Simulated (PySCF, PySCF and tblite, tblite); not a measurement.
**C7H13As: a path driven as pyramidal inversion, and NMR exchange**

How fast is pyramidal inversion in C7H13As (`C/C=C/[C@@H]1CC[AsH]C1`), and when do the exchanging lines merge?

Programs: PySCF 2.14.0 with density-fitted response routines of our own, and tblite 0.8.0. All values are computed, except where a source is named. Atoms count from 0 throughout.

## (1) The molecule as given

21 atoms, charge 0, multiplicity 1; geometry from: force field or distance geometry start.

Bonds of the start (Å): As6–C7 1.97, As6–H18 1.56, C0–C1 1.51, C0–H10 1.11, C0–H8 1.11, C0–H9 1.10, C1–C2 1.34, C1–H11 1.08, C2–C3 1.52, C2–H12 1.08, C3–C4 1.54, C3–C7 1.52, C3–H13 1.10, C4–C5 1.53, C4–H14 1.12, C4–H15 1.12, C5–As6 1.96, C5–H16 1.12, C5–H17 1.11, C7–H19 1.11, C7–H20 1.11.

## (2) GFN2-xTB relaxation, start minimum

What the job is given:

```
{"job": {"xc": "GFN2-xTB", "basis": "xTB", "kind": "relax"}, "charge": 0, "multiplicity": 1}
C      3.398400    -0.513000    -0.285200
C      2.006000     0.068600    -0.397000
C      0.940200    -0.682300    -0.102600
C     -0.464300    -0.102000    -0.229700
C     -0.734300     0.942100     0.863500
C     -2.219000     1.305500     0.822800
As    -3.231100    -0.286700     0.274300
C     -1.519200    -1.191700    -0.070700
H      4.143600     0.258900    -0.557000
H      3.489500    -1.373700    -0.971700
H      3.580700    -0.847000     0.754800
H      1.892100     1.095900    -0.696000
H      1.058700    -1.717000     0.195100
H     -0.575200     0.358700    -1.227400
H     -0.119600     1.861300     0.686900
H     -0.483700     0.530200     1.870100
H     -2.548900     1.650600     1.830600
H     -2.393900     2.111500     0.087400
H     -3.333000     0.204200    -1.198300
H     -1.296300    -1.852900     0.798900
H     -1.599700    -1.804400    -0.993300
```

Launch:

```console
OMP_NUM_THREADS=1 python ens_run.py task.json out
```

This one command runs the whole study; its stages follow in the order run.

The log of the run:

```text
step      E/eV     max force
  0    -651.57173    1.305
  1    -651.66033    0.781
  2    -651.69477    0.555
  3    -651.70973    0.215
  4    -651.71627    0.153
  5    -651.72026    0.142
  6    -651.72464    0.177
  7    -651.72800    0.171
  8    -651.73053    0.128
  9    -651.73230    0.092
 10    -651.73381    0.080
 11    -651.73506    0.088
 12    -651.73609    0.085
 13    -651.73698    0.070
 14    -651.73783    0.076
 15    -651.73870    0.093
 16    -651.73957    0.089
 17    -651.74037    0.067
 18    -651.74104    0.051
 19    -651.74160    0.060
 20    -651.74211    0.077
 21    -651.74266    0.079
 22    -651.74329    0.060
 23    -651.74390    0.056
 24    -651.74439    0.047
 25    -651.74480    0.057
 26    -651.74521    0.054
 27    -651.74571    0.053
 28    -651.74630    0.052
 29    -651.74696    0.063
 30    -651.74779    0.081
 31    -651.74898    0.097
 32    -651.75055    0.099
 33    -651.75214    0.088
 34    -651.75333    0.060
 35    -651.75429    0.079
 36    -651.75547    0.093
 37    -651.75710    0.119
 38    -651.75905    0.122
 39    -651.76111    0.111
 40    -651.76340    0.130
 41    -651.76630    0.144
 42    -651.76928    0.168
 43    -651.76792    0.335
 44    -651.77595    0.132
 45    -651.77919    0.105
 46    -651.78765    0.202
 47    -651.79104    0.208
 48    -651.79975    0.111
 49    -651.80245    0.122
 50    -651.80587    0.124
 51    -651.80819    0.202
 52    -651.81202    0.185
 53    -651.81534    0.123
 54    -651.81928    0.103
 55    -651.82070    0.114
 56    -651.82376    0.101
 57    -651.82538    0.094
 58    -651.82666    0.078
 59    -651.82778    0.081
 60    -651.82914    0.088
 61    -651.83095    0.098
 62    -651.83241    0.084
 63    -651.83362    0.090
 64    -651.83476    0.089
 65    -651.83620    0.111
 66    -651.83813    0.134
 67    -651.84038    0.118
 68    -651.84234    0.111
 69    -651.84373    0.124
 70    -651.84520    0.126
 71    -651.84703    0.104
 72    -651.84986    0.120
 73    -651.85166    0.093
 74    -651.85351    0.101
 75    -651.85498    0.116
 76    -651.85655    0.111
 77    -651.85793    0.087
 78    -651.85899    0.065
 79    -651.85968    0.062
 80    -651.86028    0.056
 81    -651.86090    0.058
 82    -651.86139    0.036
 83    -651.86170    0.030
 84    -651.86190    0.032
 85    -651.86208    0.033
 86    -651.86226    0.028
 87    -651.86241    0.023
 88    -651.86251    0.018
 89    -651.86258    0.017
 90    -651.86265    0.016
 91    -651.86270    0.015
 92    -651.86275    0.016
 93    -651.86278    0.016
 94    -651.86281    0.012
 95    -651.86283    0.011
 96    -651.86285    0.007
 97    -651.86286    0.007
 98    -651.86287    0.006
 99    -651.86288    0.009
100    -651.86289    0.009
101    -651.86291    0.010
102    -651.86293    0.012
103    -651.86295    0.009
104    -651.86297    0.008
105    -651.86298    0.007
106    -651.86300    0.008
107    -651.86301    0.008
108    -651.86303    0.010
109    -651.86304    0.010
110    -651.86306    0.011
111    -651.86309    0.013
112    -651.86312    0.014
113    -651.86316    0.019
114    -651.86321    0.019
115    -651.86327    0.018
116    -651.86332    0.019
117    -651.86338    0.016
118    -651.86344    0.017
119    -651.86348    0.014
120    -651.86351    0.011
121    -651.86353    0.009
122    -651.86354    0.009
123    -651.86355    0.007
124    -651.86355    0.006
125    -651.86356    0.006
126    -651.86356    0.005
127    -651.86357    0.005
128    -651.86357    0.005
129    -651.86358    0.007
130    -651.86358    0.008
131    -651.86360    0.007
132    -651.86361    0.009
133    -651.86362    0.010
134    -651.86364    0.010
135    -651.86366    0.009
136    -651.86367    0.010
137    -651.86369    0.010
138    -651.86371    0.012
139    -651.86374    0.012
140    -651.86376    0.013
141    -651.86378    0.012
142    -651.86380    0.011
143    -651.86381    0.011
144    -651.86383    0.008
145    -651.86384    0.006
146    -651.86385    0.007
147    -651.86385    0.007
148    -651.86386    0.004
149    -651.86386    0.004
150    -651.86386    0.003
```

The energy fell by 0.292 eV, and the atoms moved 0.48 Å (root mean square).

## (3) Relaxed scan, inversion

What the job is given:

```
{"job": {"xc": "GFN2-xTB", "basis": "xTB", "coordinate": [["t", [18, 5, 7, 6], 0.3333333333333333], ["t", [5, 7, 18, 6], 0.3333333333333333], ["t", [7, 18, 5, 6], 0.3333333333333333]], "kind": "drive"}, "charge": 0, "multiplicity": 1}
C      3.402407    -0.664999    -0.475512
C      2.002822    -0.189846    -0.681699
C      1.006026    -0.388269     0.164593
C     -0.399029     0.075350    -0.048024
C     -0.901882     0.944037     1.107713
C     -2.373210     1.268251     0.860394
As    -3.189947    -0.330443    -0.019970
C     -1.369160    -1.102875    -0.142169
H      4.091464     0.179563    -0.474256
H      3.698244    -1.329673    -1.287195
H      3.498850    -1.197948     0.467292
H      1.828622     0.352779    -1.602968
H      1.177934    -0.934094     1.084876
H     -0.453212     0.660367    -0.974168
H     -0.303587     1.853309     1.200096
H     -0.798301     0.378369     2.038205
H     -2.882056     1.504617     1.798273
H     -2.476238     2.135145     0.204502
H     -3.130903     0.263110    -1.412138
H     -1.214174    -1.779253     0.704834
H     -1.223589    -1.680555    -1.057096
```

The log of the run:

```text
point  coordinate     E/eV
  0    -45.900     -651.67447
  1    -35.500     -651.06906
  2    -22.900     -650.18248
  3     -8.700     -649.16471
  4     22.900     -650.18076
  5     35.400     -651.05919
  6     45.900     -651.66729
  7     53.400     -651.85767
```

The highest point is number 3, 57.9 kcal/mol above the first.

## (4) Nudged elastic band, leg 1

The job, as its differences from that of step 3:

```diff
@@ -1,2 +1,2 @@
-{"job": {"xc": "GFN2-xTB", "basis": "xTB", "coordinate": [["t", [18, 5, 7, 6], 0.3333333333333333], ["t", [5, 7, 18, 6], 0.3333333333333333], ["t", [7, 18, 5, 6], 0.3333333333333333]], "kind": "drive"}, "charge": 0, "multiplicity": 1}
+{"job": {"xc": "GFN2-xTB", "basis": "xTB", "kind": "neb"}, "charge": 0, "multiplicity": 1}
 C      3.402407    -0.664999    -0.475512
```

The log of the run:

```text
image   E - E0 / eV
  0       0.0000
  1       0.0176
  2       0.1818
  3       3.4881
  4       0.2282
  5       0.0439
  6       0.0035
```

The run did not converge, so its numbers are no properties of the molecule.

## (5) Saddle search, leg 1

What the job is given:

```
{"job": {"xc": "GFN2-xTB", "basis": "xTB", "kind": "saddle"}, "charge": 0, "multiplicity": 1}
C      3.462328    -0.702784    -0.426077
C      2.086600    -0.181249    -0.678981
C      1.042358    -0.372439     0.110804
C     -0.337401     0.134681    -0.172133
C     -0.913271     0.914141     1.025710
C     -2.284743     1.462821     0.650808
As    -3.043220    -0.214175    -0.077007
C     -1.277573    -1.027205    -0.516105
H      4.178503     0.118929    -0.402272
H      3.761854    -1.374989    -1.230963
H      3.510039    -1.241672     0.517119
H      1.974445     0.389925    -1.593560
H      1.144109    -0.946895     1.023273
H     -0.290937     0.817688    -1.029458
H     -0.230298     1.717928     1.307159
H     -1.010000     0.225915     1.871923
H     -2.869637     1.780400     1.512593
H     -2.183246     2.310691    -0.040589
H     -4.466071    -0.572465    -0.476607
H     -1.144853    -1.868593     0.165653
H     -1.108986    -1.370651    -1.541289
```

The log of the run:

```text
step      E/eV     max force
  0    -649.16471   4.4859
  1    -648.94313   3.3803
  2    -648.82497   2.0839
  3    -648.80483   1.2209
  4    -648.80280   0.1406
  5    -648.80556   0.1843
  6    -648.81152   0.0550
  7    -648.81253   0.0228
  8    -648.81263   0.0095
  9    -648.81264   0.0017
lowest wavenumbers (cm-1): -1767.7 48.5 84.8 130.7 170.0 178.6
```

Point group C1; 1 imaginary mode, 1768i cm⁻¹, carried by H18. Steps downhill from it reached both ends.

## (6) Shieldings, start: CAM-B3LYP/pcSseg-1

What the job is given:

```
{"job": {"kind": "nmr", "xc": "CAM-B3LYP", "basis": "pcSseg-1", "pop": false}, "charge": 0, "multiplicity": 1}
C      3.402407    -0.664999    -0.475512
C      2.002822    -0.189846    -0.681699
C      1.006026    -0.388269     0.164593
C     -0.399029     0.075350    -0.048024
C     -0.901882     0.944037     1.107713
C     -2.373210     1.268251     0.860394
As    -3.189947    -0.330443    -0.019970
C     -1.369160    -1.102875    -0.142169
H      4.091464     0.179563    -0.474256
H      3.698244    -1.329673    -1.287195
H      3.498850    -1.197948     0.467292
H      1.828622     0.352779    -1.602968
H      1.177934    -0.934094     1.084876
H     -0.453212     0.660367    -0.974168
H     -0.303587     1.853309     1.200096
H     -0.798301     0.378369     2.038205
H     -2.882056     1.504617     1.798273
H     -2.476238     2.135145     0.204502
H     -3.130903     0.263110    -1.412138
H     -1.214174    -1.779253     0.704834
H     -1.223589    -1.680555    -1.057096
```

The log of the run:

```text
coarse grid: 75728 points
cycle   1  E = -2510.0697568093  dE =  2.649e-01  |g| = 7.612e-01  |ddm| = 4.145e+00
cycle   2  E = -2510.0874137934  dE = -1.766e-02  |g| = 5.475e-01  |ddm| = 6.507e-01
cycle   3  E = -2510.1168409148  dE = -2.943e-02  |g| = 9.623e-02  |ddm| = 3.885e-01
cycle   4  E = -2510.1182073209  dE = -1.366e-03  |g| = 2.575e-02  |ddm| = 1.071e-01
cycle   5  E = -2510.1183725931  dE = -1.653e-04  |g| = 7.614e-03  |ddm| = 2.804e-02
cycle   6  E = -2510.1183862875  dE = -1.369e-05  |g| = 2.449e-03  |ddm| = 9.517e-03
cycle   7  E = -2510.1183877107  dE = -1.423e-06  |g| = 5.964e-04  |ddm| = 2.842e-03
final grid: 161368 points
cycle   8  E = -2510.1183634603  dE = -7.376e-08  |g| = 6.732e-04  |ddm| = 2.671e-03
cycle   9  E = -2510.1183634149  dE =  4.536e-08  |g| = 8.232e-04  |ddm| = 1.304e-03
cycle  10  E = -2510.1183635654  dE = -1.505e-07  |g| = 6.460e-05  |ddm| = 6.830e-04
cycle  11  E = -2510.1183635665  dE = -1.055e-09  |g| = 1.351e-05  |ddm| = 7.270e-05
cycle  12  E = -2510.1183635665  dE = -5.275e-11  |g| = 4.635e-06  |ddm| = 3.100e-05
converged SCF energy = -2510.1183635665

GIAO shielding tensors (ppm)
atom      isotropic    diamagn.    paramagn.     s11        s22        s33       span
  0 C      163.475     245.289     -81.815    151.952    152.776    185.696     33.744
  1 C       49.604     255.977    -206.373    -66.315     67.065    148.062    214.377
  2 C       38.419     256.343    -217.924    -76.259     68.820    122.696    198.954
  3 C      127.717     245.820    -118.103    106.757    120.666    155.728     48.971
  4 C      143.150     247.671    -104.522    113.304    149.024    167.121     53.816
  5 C      164.140     247.324     -83.184    131.003    171.946    189.471     58.468
  6 As    1457.179    2873.154   -1415.975   1197.495   1555.054   1618.988    421.493
  7 C      150.317     247.219     -96.901    123.038    149.966    177.947     54.909
  8 H       29.915      27.300       2.615     25.910     27.713     36.123     10.212
  9 H       29.912      27.218       2.694     25.921     27.761     36.054     10.133
 10 H       30.079      29.207       0.872     26.291     29.923     34.024      7.734
 11 H       25.954      34.905      -8.951     23.295     23.775     30.793      7.498
 12 H       26.234      34.694      -8.460     22.494     25.128     31.079      8.586
 13 H       29.653      35.343      -5.690     25.975     28.013     34.969      8.994
 14 H       29.736      31.945      -2.209     24.511     28.648     36.048     11.537
 15 H       30.686      32.724      -2.039     25.914     29.526     36.617     10.703
 16 H       30.036      28.663       1.373     24.024     27.860     38.222     14.198
 17 H       29.811      30.110      -0.299     24.417     27.241     37.774     13.357
 18 H       28.271      29.891      -1.620     22.700     23.305     38.809     16.109
 19 H       30.672      31.335      -0.663     25.202     29.637     37.177     11.975
 20 H       30.033      31.044      -1.011     24.980     28.400     36.720     11.740
```

Run time: 1.7 min. Hardware: 1 thread of Arm Neoverse N1, shared host; peak memory 1.3 GiB.

This run: HOMO -7.93 eV, LUMO 1.54 eV; dipole 1.32 D.

(Part 1 of 2 ends here.)
